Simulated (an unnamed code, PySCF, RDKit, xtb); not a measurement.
# WCl2F4: which of the isomers drawn lies lowest?

A sample of isomers of WCl2F4 is drawn. Aim: find which of them has the lowest free energy at 298.15 K, then its properties. The sample is small against all isomers, and the most stable one of this formula need not be in it. One structure proposed beforehand is put among the starts (marked given), to see whether the search confirms or beats it.

Plan: many cheap relaxations first (GFN2-xTB), then density-functional screening, relaxation at PBE0-D4/def2-SVP, vibrations (at GFN2-xTB) and a final energy. The numbers are computed, not measured.

1 further run of the same task is left out (set aside as unsound or not needed).

### 1 Candidates

Isomers were drawn by moving bonds and hydrogen atoms under normal valences; this is a sample, not all of them. O–O, O–halogen and N–halogen bonds and N–N–N chains are not drawn. That gives 1 candidate.

| label | SMILES | spin |
| --- | --- | --- |
| c618 | [F][W]([F])([F])([F])([Cl])[Cl] | singlet |

Candidates are built by distance geometry, with a force field where one applies, in up to four conformers (letters a to d). 6 more come from a given structure, shaken or with two atoms exchanged.

### 2 First filter: tight binding

All 8 starts are relaxed the same way. One of them, c284 (given structure shaken), in full:

The input, start.xyz:

```xyz
7
c284
Cl     1.986840    -0.250914     0.594819
Cl     0.480425    -1.020661    -1.616149
F     -0.055162    -0.927986     1.312942
F      0.171327     1.580341    -0.672276
F     -1.974467    -0.108953    -0.483318
F     -0.218409     1.500441     1.112944
W      0.193094     0.708123    -0.366623
```

The run is started by

```console
$ xtb start.xyz --gfn 2 --opt
```

What it wrote (excerpt; [...] marks lines left out):

```text
* xtb version 6.7.1
[...]
          :  # basis functions                  46          :
[...]
          :  # electrons                        48          :
[...]
          :  Hamiltonian                  GFN2-xTB          :
[...]
          :  net charge                          0          :
          :  unpaired electrons                  0          :
[...]
   *** convergence criteria satisfied after 26 iterations ***
[...]
   *** GEOMETRY OPTIMIZATION CONVERGED AFTER 27 ITERATIONS ***
[...]
   *** convergence criteria satisfied after 3 iterations ***
[...]
         ::                     SUMMARY                     ::
         :::::::::::::::::::::::::::::::::::::::::::::::::::::
         :: total energy             -30.869138330658 Eh    ::
         :: gradient norm              0.000172544130 Eh/a0 ::
         :: HOMO-LUMO gap              3.940217338239 eV    ::
         ::.................................................::
         :: SCC energy               -30.893363014385 Eh    ::
         :: -> isotropic ES           -0.177124943490 Eh    ::
         :: -> anisotropic ES         -0.005407280030 Eh    ::
         :: -> anisotropic XC         -0.010001310250 Eh    ::
         :: -> dispersion             -0.006992864581 Eh    ::
         :: repulsion energy           0.024224683728 Eh    ::
         :: add. restraining           0.000000000000 Eh    ::
         :: total charge              -0.000000000000 e     ::
         :::::::::::::::::::::::::::::::::::::::::::::::::::::
[...]
        24        2.0000           -0.4897034             -13.3255 (HOMO)
        25                         -0.3449031              -9.3853 (LUMO)
[...]
     #   Z          covCN         q      C6AA      α(0)
     1  17 Cl       0.867    -0.182   104.827    15.663
     2  17 Cl       0.867    -0.182   104.825    15.663
     3   9 F        0.760    -0.352    12.938     4.248
     4   9 F        0.760    -0.352    12.936     4.248
     5   9 F        0.759    -0.374    13.199     4.291
     6   9 F        0.759    -0.374    13.199     4.291
     7  74 W        4.763     1.816   316.113    39.214
[...]
     #   Z sym  total        # sym  WBO       # sym  WBO       # sym  WBO
 ---------------------------------------------------------------------------
     1  17 Cl   1.386 --     7 W    1.134
     2  17 Cl   1.386 --     7 W    1.134
     3   9 F    1.084 --     7 W    0.868
     4   9 F    1.085 --     7 W    0.869
     5   9 F    1.060 --     7 W    0.843
     6   9 F    1.060 --     7 W    0.843
     7  74 W    5.690 --     2 Cl   1.134     1 Cl   1.134     4 F    0.869
                             3 F    0.868     6 F    0.843     5 F    0.843
 ---------------------------------------------------------------------------
[...]
molecular dipole:
                 x           y           z       tot (Debye)
 q only:        0.771      -0.425      -0.337
   full:        0.111      -0.059      -0.049       0.343
molecular quadrupole (traceless):
[...]
          | TOTAL ENERGY              -30.869138330658 Eh   |
          | GRADIENT NORM               0.000172544130 Eh/α |
          | HOMO-LUMO GAP               3.940217338239 eV   |
           -------------------------------------------------
[...]
```

### 3 What the search left

8 of the 8 relaxations converged; 5 ended on a minimum already found. 3 distinct structures remain:

| label | start | SMILES after | spin | energy (kcal/mol) |
| --- | --- | --- | --- | --- |
| c618b | drawn | [F][W]([F])([F])([F])([Cl])[Cl] | singlet | 0.0 |
| c435 | altered | [F][W]([F])([F])([F])([Cl])[Cl] | triplet | 76.0 |
| c264 | altered | [F][W]([F])([F])([F])([Cl])[Cl] | triplet | 81.6 |

GFN2-xTB has no spin polarisation, so it can't rank spin states and is rough for open shells.

### 4 Screening with a density functional

A choice of the minima (the low ones first, few conformers of a pattern, up to a cap) and the lowest that fell apart get a single point at r2SCAN-D4/def2-SVP on the tight-binding geometry. The first, c618b:

The input, input.yaml:

```yaml
crystal:
  periodic: [false, false, false]
  atoms:
    - symbol: Cl
      position_ang: [-1.001113, -2.523233, -0.756583]
    - symbol: Cl
      position_ang: [2.281320, -2.277355, -0.557194]
    - symbol: F
      position_ang: [-0.771977, 0.214380, -1.702830]
    - symbol: F
      position_ang: [0.409553, -0.270146, 0.509460]
    - symbol: F
      position_ang: [0.708014, -1.479528, -2.913350]
    - symbol: F
      position_ang: [1.764689, 0.404164, -1.548548]
    - symbol: W
      position_ang: [0.563054, -0.951463, -1.174483]
basis:
  gaussian:
    orbitals: def2-SVP
hamiltonian:
  xc: r2scan
  dispersion: d4
scf:
  lower_state_search: "off"
output: {orbitals: {seedname: orbitals}}
```

The run is started by

```console
$ dft run input.yaml --threads 2 --pin off --max-ram 5220MiB --events-out events.jsonl --progress --plain --runs-dir runs
```

What it wrote (excerpt; [...] marks lines left out):

```text
Warning: RAYON_NUM_THREADS=2 ignored (pool sized by the plan → 2); use --threads N
Functional definition: r2SCAN
  name "r2SCAN"
[...]
1289 factors; their error is unknown
[...]
mean field -37724.78435679 eV, -1386.3602543349 hartree, gradient 8.7e-6 eV, S^2 0.000000; 0 other end points of the search recorded, 0 dependent functions left out
reference -37724.78438218 eV, -1386.3602552680 hartree; 42, 42 occupied and 82, 82 virtual orbitals, 1289 factors
Total energy: -37724.84148037 eV, -1386.3623535876 hartree
Checks for a lower state left out: stability, starts, cluster_reference, orbital_swaps, neighbouring_geometries, increment
```

Run time: 1.3 s. Hardware: 2 threads of AMD EPYC 9B45 (Zen 5), shared host; peak memory 0.18 GiB.

Relative energies in kcal/mol, each column from its lowest structure that stays in one piece:

| label | SMILES | spin | GFN2-xTB | r2SCAN-D4/def2-SVP |
| --- | --- | --- | --- | --- |
| c618b | [F][W]([F])([F])([F])([Cl])[Cl] | singlet | 0.0 | 0.0 |
| c264 | [F][W]([F])([F])([F])([Cl])[Cl] | triplet | 81.6 | 56.0 |
| c435 | [F][W]([F])([F])([F])([Cl])[Cl] | triplet | 76.0 | 67.5 |

### 5 Third filter: density-functional geometries

3 candidates are relaxed at PBE0-D4/def2-SVP (chosen among the lowest in one piece, with other spins of them). The first, c618b:

The input, input.yaml:

```yaml
crystal:
  periodic: [false, false, false]
  atoms:
    - {symbol: Cl, position_ang: [-1.001113, -2.523233, -0.756583]}
    - {symbol: Cl, position_ang: [2.281320, -2.277355, -0.557194]}
    - {symbol: F, position_ang: [-0.771977, 0.214380, -1.702830]}
    - {symbol: F, position_ang: [0.409553, -0.270146, 0.509460]}
    - {symbol: F, position_ang: [0.708014, -1.479528, -2.913350]}
    - {symbol: F, position_ang: [1.764689, 0.404164, -1.548548]}
    - {symbol: W, position_ang: [0.563054, -0.951463, -1.174483]}
basis:
  gaussian:
    orbitals: def2-SVP
hamiltonian:
  xc: pbe0
  dispersion: d4
scf:
  lower_state_search: "off"
relax:
  f_tol: 0.006
```

The run is started by

```console
$ dft run input.yaml --threads 2 --pin off --max-ram 5220MiB --events-out events.jsonl --progress --plain --runs-dir runs
```

What it wrote (excerpt; [...] marks lines left out):

```text
Warning: RAYON_NUM_THREADS=2 ignored (pool sized by the plan → 2); use --threads N
[...]
Functional definition: PBE0
  name "PBE0"
[...]
1251 factors; integrals over basis functions are off by at most 1.6e-4 eV
[...]
mean field -37710.14769960 eV, -1385.8223671043 hartree, gradient 5.7e-6 eV, S^2 0.000000; 0 other end points of the search recorded, 0 dependent functions left out
[...]
reference -37710.14775322 eV, -1385.8223690747 hartree; 42, 42 occupied and 82, 82 virtual orbitals, 1251 factors
relax step   1: F+E_penalty+E_count = -37710.36215954 eV  Δ(F+E_penalty+E_count) = +0.000e0 eV  max|allowed force component| = 8.055e-1 eV/Å  Δτ_max = 0.0000 Å  (17 SCF iters, accepted)
[...]
relax step   3: F+E_penalty+E_count = -37710.38752698 eV  Δ(F+E_penalty+E_count) = -2.477e-3 eV  max|allowed force component| = 4.322e-2 eV/Å  Δτ_max = 0.0180 Å  (23 SCF iters, accepted)
[...]
relax step   4: F+E_penalty+E_count = -37710.38806089 eV  Δ(F+E_penalty+E_count) = -5.339e-4 eV  max|allowed force component| = 1.819e-3 eV/Å  Δτ_max = 0.0094 Å  (24 SCF iters, accepted)
Total energy: -37710.38811461 eV, -1385.8312021929 hartree
Atom 0 at    -1.002707    -2.530840    -0.753620 Å, force    -0.000602     0.000459    -0.000208 eV/Å
Atom 1 at     2.283567    -2.284910    -0.553909 Å, force     0.000530     0.000543    -0.000136 eV/Å
Atom 2 at    -0.771967     0.229418    -1.708132 Å, force     0.001762     0.000561    -0.000043 eV/Å
Atom 3 at     0.408635    -0.276118     0.535180 Å, force    -0.000035     0.000030     0.000606 eV/Å
Atom 4 at     0.710802    -1.499708    -2.930154 Å, force     0.000066    -0.000344    -0.000511 eV/Å
Atom 5 at     1.762712     0.419091    -1.554080 Å, force    -0.001819     0.000303    -0.000275 eV/Å
Atom 6 at     0.562497    -0.940114    -1.178813 Å, force     0.000098    -0.001553     0.000566 eV/Å
Dipole moment:     0.012145    -0.228759     0.081832 e Å
Checks for a lower state left out: stability, starts, cluster_reference, orbital_swaps, neighbouring_geometries, increment
```

Wall time 6 s (2 threads of AMD EPYC 9B45 (Zen 5), shared host); peak memory 0.3 GiB.

Energy change by step (eV): 0.0000, -0.0229, -0.0254, -0.0259.

After the run. Bond lengths: Cl1–W7 2.272 Å, Cl2–W7 2.272 Å, F3–W7 1.852 Å, F4–W7 1.845 Å, F5–W7 1.845 Å, F6–W7 1.852 Å. Some angles: Cl1–W7–Cl2 93.2°, Cl1–W7–F3 90.0°, Cl1–W7–F4 91.2°, Cl1–W7–F5 91.2°, Cl1–W7–F6 176.8°, Cl2–W7–F3 176.8°, Cl2–W7–F4 91.2°, Cl2–W7–F5 91.2°, Cl2–W7–F6 90.0°, F3–W7–F4 88.7°.

### 6 The relaxed candidates

| label | spin | r2SCAN-D4/def2-SVP (kcal/mol) | PBE0-D4/def2-SVP, relaxed (kcal/mol) | time |
| --- | --- | --- | --- | --- |
| c618b | singlet | 0.0 | 0.0 | 6 s |
| c264 | triplet | 56.0 | 47.5 | 30 s |
| c435 | triplet | 67.5 | 59.7 | 2.2 min |

c618b: Bond lengths: Cl1–W7 2.272 Å, Cl2–W7 2.272 Å, F3–W7 1.852 Å, F4–W7 1.845 Å, F5–W7 1.845 Å, F6–W7 1.852 Å. Some angles: Cl1–W7–Cl2 93.2°, Cl1–W7–F3 90.0°, Cl1–W7–F4 91.2°, Cl1–W7–F5 91.2°, Cl1–W7–F6 176.8°, Cl2–W7–F3 176.8°, Cl2–W7–F4 91.2°, Cl2–W7–F5 91.2°, Cl2–W7–F6 90.0°, F3–W7–F4 88.7°.

c264: Bond lengths: Cl1–W7 2.466 Å, Cl2–W7 2.466 Å, F3–W7 1.863 Å, F4–W7 1.837 Å, F5–W7 1.837 Å, F6–W7 1.863 Å. Some angles: Cl1–W7–Cl2 65.9°, Cl1–W7–F3 167.8°, Cl1–W7–F4 85.8°, Cl1–W7–F5 85.8°, Cl1–W7–F6 101.9°, Cl2–W7–F3 101.9°, Cl2–W7–F4 85.8°, Cl2–W7–F5 85.8°, Cl2–W7–F6 167.8°, F3–W7–F4 93.4°.

c435: Bond lengths: Cl1–W7 2.824 Å, Cl2–W7 2.245 Å, F3–W7 1.840 Å, F4–W7 1.840 Å, F5–W7 1.892 Å, F6–W7 1.892 Å. Some angles: Cl1–W7–Cl2 180.0°, Cl1–W7–F3 73.7°, Cl1–W7–F4 73.7°, Cl1–W7–F5 88.1°, Cl1–W7–F6 88.1°, Cl2–W7–F3 106.3°, Cl2–W7–F4 106.3°, Cl2–W7–F5 91.9°, Cl2–W7–F6 91.9°, F3–W7–F4 147.4°.

### 7 Harmonic analysis of the finalists

The lowest few in one piece go on as finalists. In this search the thermal terms come from GFN2-xTB at its own nearest minimum. The first, c618b:

The input, start.xyz:

```xyz
7
c618b
Cl    -1.002707    -2.530840    -0.753620
Cl     2.283567    -2.284910    -0.553909
F     -0.771967     0.229418    -1.708132
F      0.408635    -0.276118     0.535180
F      0.710802    -1.499708    -2.930154
F      1.762712     0.419091    -1.554080
W      0.562497    -0.940114    -1.178813
```

The run is started by

```console
$ xtb start.xyz --gfn 2 --ohess tight
```

What it wrote (excerpt; [...] marks lines left out):

```text
* xtb version 6.7.1
[...]
          :  # basis functions                  46          :
[...]
          :  # electrons                        48          :
[...]
          :  Hamiltonian                  GFN2-xTB          :
[...]
          :  net charge                          0          :
          :  unpaired electrons                  0          :
[...]
   *** convergence criteria satisfied after 24 iterations ***
[...]
   *** GEOMETRY OPTIMIZATION CONVERGED AFTER 7 ITERATIONS ***
[...]
   *** convergence criteria satisfied after 3 iterations ***
[...]
         ::                     SUMMARY                     ::
         :::::::::::::::::::::::::::::::::::::::::::::::::::::
         :: total energy             -30.869138498541 Eh    ::
         :: gradient norm              0.000086837781 Eh/a0 ::
         :: HOMO-LUMO gap              3.940619168485 eV    ::
         ::.................................................::
         :: SCC energy               -30.893368826678 Eh    ::
         :: -> isotropic ES           -0.177099589970 Eh    ::
         :: -> anisotropic ES         -0.005408518789 Eh    ::
         :: -> anisotropic XC         -0.010000314392 Eh    ::
         :: -> dispersion             -0.006993236837 Eh    ::
         :: repulsion energy           0.024230328138 Eh    ::
         :: add. restraining           0.000000000000 Eh    ::
         :: total charge              -0.000000000000 e     ::
         :::::::::::::::::::::::::::::::::::::::::::::::::::::
[...]
        24        2.0000           -0.4896913             -13.3252 (HOMO)
        25                         -0.3448761              -9.3846 (LUMO)
[...]
     #   Z          covCN         q      C6AA      α(0)
     1  17 Cl       0.867    -0.182   104.825    15.663
     2  17 Cl       0.867    -0.182   104.825    15.663
     3   9 F        0.759    -0.374    13.198     4.291
     4   9 F        0.760    -0.352    12.938     4.248
     5   9 F        0.760    -0.352    12.938     4.248
     6   9 F        0.759    -0.374    13.198     4.291
     7  74 W        4.763     1.816   316.117    39.214
[...]
          | TOTAL ENERGY              -30.869138498555 Eh   |
          | TOTAL ENTHALPY            -30.849153572457 Eh   |
          | TOTAL FREE ENERGY         -30.897225845843 Eh   |
          | GRADIENT NORM               0.000086620297 Eh/α |
[...]
```

### 8 Zero-point energy and free-energy terms

As xtb prints them, at 298.15 K, with its own treatment of low modes:

| label | SMILES | spin | lowest mode (cm⁻¹) | zero-point (kcal/mol) | G − E (kcal/mol) |
| --- | --- | --- | --- | --- | --- |
| c618b | [F][W]([F])([F])([F])([Cl])[Cl] | singlet | 76 | 5.4 | -17.6 |
| c264 | [F][W]([F])([F])([F])([Cl])[Cl] | triplet | 61i | 4.9 | -18.3 |
| c435 | [F][W]([F])([F])([F])([Cl])[Cl] | triplet | 77 | 4.5 | -18.9 |

c264 keeps an imaginary mode, so the thermal terms were not taken at a true minimum.

### 9 The final energy

Each finalist gets a single point at CCSD(T)/def2-SVP + MP2/def2-TZVPP - MP2/def2-SVP.

c618b, CCSD(T)/def2-SVP:

The input, input.yaml:

```yaml
basis:
  gaussian: {orbitals: def2-SVP}
crystal:
  periodic: [false, false, false]
  atoms:
    - {symbol: Cl, position_ang: [-1.002707, -2.530840, -0.753620]}
    - {symbol: Cl, position_ang: [2.283567, -2.284910, -0.553909]}
    - {symbol: F, position_ang: [-0.771967, 0.229418, -1.708132]}
    - {symbol: F, position_ang: [0.408635, -0.276118, 0.535180]}
    - {symbol: F, position_ang: [0.710802, -1.499708, -2.930154]}
    - {symbol: F, position_ang: [1.762712, 0.419091, -1.554080]}
    - {symbol: W, position_ang: [0.562497, -0.940114, -1.178813]}
correlation: {method: ccsd_t, frozen_orbitals: {F: 1, Cl: 5, W: 0}}
```

The run is started by

```console
$ dft run input.yaml --threads 2 --pin off --max-ram 5220MiB --events-out events.jsonl --progress --plain --runs-dir runs
```

What it wrote (excerpt; [...] marks lines left out):

```text
Warning: RAYON_NUM_THREADS=2 ignored (pool sized by the plan → 2); use --threads N
Functional definition: HF
  name "HF"
[...]
1138 factors; integrals over basis functions are off by at most 6.7e-4 eV
[...]
mean field -37625.00044725 eV, -1382.6932632950 hartree, gradient 1.7e-6 eV, S^2 0.000000; 0 other end points of the search recorded, 0 dependent functions left out
14 core orbitals not correlated: weight in the atoms' cores, before any rotation towards them, 1.000 or more for the frozen orbitals, at most 0.000 for the correlated occupied ones
reference -37625.00044725 eV, -1382.6932632950 hartree; 28, 28 occupied and 82, 82 virtual orbitals, 1138 factors
second order -38.31432225 eV of doubles, -0.00000000 eV of singles
cycle   1  -35.79021704 eV  change     2.5e0 eV  update   2.9e-1
[...]
cycle   9  -37.59729475 eV  change    5.4e-5 eV  update   6.8e-5
perturbative correction -1.40467053 eV, -0.0516206897 hartree
Total energy: -37664.00241253 eV, -1384.1265590826 hartree
```

Run time: 14 s. Hardware: 2 threads of AMD EPYC 9B45 (Zen 5), shared host; peak memory 0.89 GiB.

### 10 c618b at MP2/def2-TZVPP

The input, input.yaml:

```yaml
crystal:
  periodic: [false, false, false]
  atoms:
    - symbol: Cl
      position_ang: [-1.002707, -2.530840, -0.753620]
    - symbol: Cl
      position_ang: [2.283567, -2.284910, -0.553909]
    - symbol: F
      position_ang: [-0.771967, 0.229418, -1.708132]
    - symbol: F
      position_ang: [0.408635, -0.276118, 0.535180]
    - symbol: F
      position_ang: [0.710802, -1.499708, -2.930154]
    - symbol: F
      position_ang: [1.762712, 0.419091, -1.554080]
    - symbol: W
      position_ang: [0.562497, -0.940114, -1.178813]
basis:
  gaussian: {orbitals: def2-TZVPP}
correlation: {method: mp2, frozen_orbitals: {F: 1, Cl: 5, W: 0}}
```

The run is started by

```console
$ dft run input.yaml --threads 2 --pin off --max-ram 5220MiB --events-out events.jsonl --progress --plain --runs-dir runs
```

What it wrote:

```text
Warning: RAYON_NUM_THREADS=2 ignored (pool sized by the plan → 2); use --threads N
[... 2 set-up lines as earlier in the session ...]
  exchange = exact_x
  correlation = 0
1725 factors; integrals over basis functions are off by at most 7.7e-4 eV
mean field evaluation 1: about -37637.1200 eV, gradient 7.9e1 eV
mean field evaluation 2: about -37637.4390 eV, gradient 8.0e1 eV
mean field evaluation 4: about -37648.6527 eV, gradient 5.8e0 eV
mean field evaluation 8: about -37648.7812 eV, gradient 1.2e0 eV
mean field -37648.78530364 eV, -1383.5673406454 hartree, gradient 9.9e-6 eV, S^2 0.000000; 0 other end points of the search recorded, 0 dependent functions left out
14 core orbitals not correlated: weight in the atoms' cores, before any rotation towards them, 1.000 or more for the frozen orbitals, at most 0.000 for the correlated occupied ones
reference -37648.78530364 eV, -1383.5673406454 hartree; 28, 28 occupied and 222, 222 virtual orbitals, 1725 factors
second order -51.58391471 eV of doubles, -0.00000000 eV of singles
Total energy: -37700.36921835 eV, -1385.4630145462 hartree
```

Wall time 3.9 s (2 threads of AMD EPYC 9B45 (Zen 5), shared host); peak memory 0.79 GiB.

### 11 c264 at CCSD(T)/def2-SVP

The input, input.yaml:

```yaml
crystal:
  periodic: [false, false, false]
  atoms:
    - {symbol: Cl, position_ang: [0.370105, 1.520929, -1.618071]}
    - {symbol: Cl, position_ang: [0.401864, -1.147637, -1.894704]}
    - {symbol: F, position_ang: [-0.318869, -1.476828, 1.394399]}
    - {symbol: F, position_ang: [1.765977, -0.029869, 0.490287]}
    - {symbol: F, position_ang: [-1.809637, 0.008716, -0.291645]}
    - {symbol: F, position_ang: [-0.353678, 1.151639, 1.666017]}
    - {symbol: W, position_ang: [-0.055771, -0.026968, 0.253715]}
basis:
  gaussian:
    orbitals: def2-SVP
magnetization:
  spin_polarized: true
  initial_magnetization: 2
correlation:
  method: ccsd_t
  frozen_orbitals: {F: 1, Cl: 5, W: 0}
scf:
  omitted_lower_state_checks: [cluster_reference]
```

The run is started by

```console
$ dft run input.yaml --threads 2 --pin off --max-ram 5220MiB --events-out events.jsonl --progress --plain --runs-dir runs
```

What it wrote (excerpt; [...] marks lines left out):

```text
Warning: RAYON_NUM_THREADS=2 ignored (pool sized by the plan → 2); use --threads N
[... 2 set-up lines as earlier in the session ...]
[...]
1141 factors; integrals over basis functions are off by at most 7.7e-4 eV
[...]
mean field -37624.28160303 eV, -1382.6668462574 hartree, gradient 1.4e-6 eV, S^2 2.019687; 10 other end points of the search recorded, 0 dependent functions left out
14 core orbitals not correlated: weight in the atoms' cores, before any rotation towards them, 1.000 or more for the frozen orbitals, at most 0.000 for the correlated occupied ones
reference -37624.28160303 eV, -1382.6668462574 hartree; 29, 27 occupied and 81, 83 virtual orbitals, 1141 factors
second order -36.30477464 eV of doubles, -0.00000000 eV of singles
cycle   1  -35.01166691 eV  change     1.1e0 eV  update   2.3e-1
[...]
cycle  12  -36.40096510 eV  change    1.7e-5 eV  update   3.5e-5
perturbative correction -1.10929459 eV, -0.0407658241 hartree
WARN: these amplitudes may be one of several solutions (largest doubles amplitude 0.03, level shift 0.24 eV)
Total energy: -37661.79186272 eV, -1384.0453228755 hartree
Checks for a lower state left out: cluster_reference
```

Wall time 72 s (2 threads of AMD EPYC 9B45 (Zen 5), shared host); peak memory 2.3 GiB.

(Continued in part 2 of 2.)
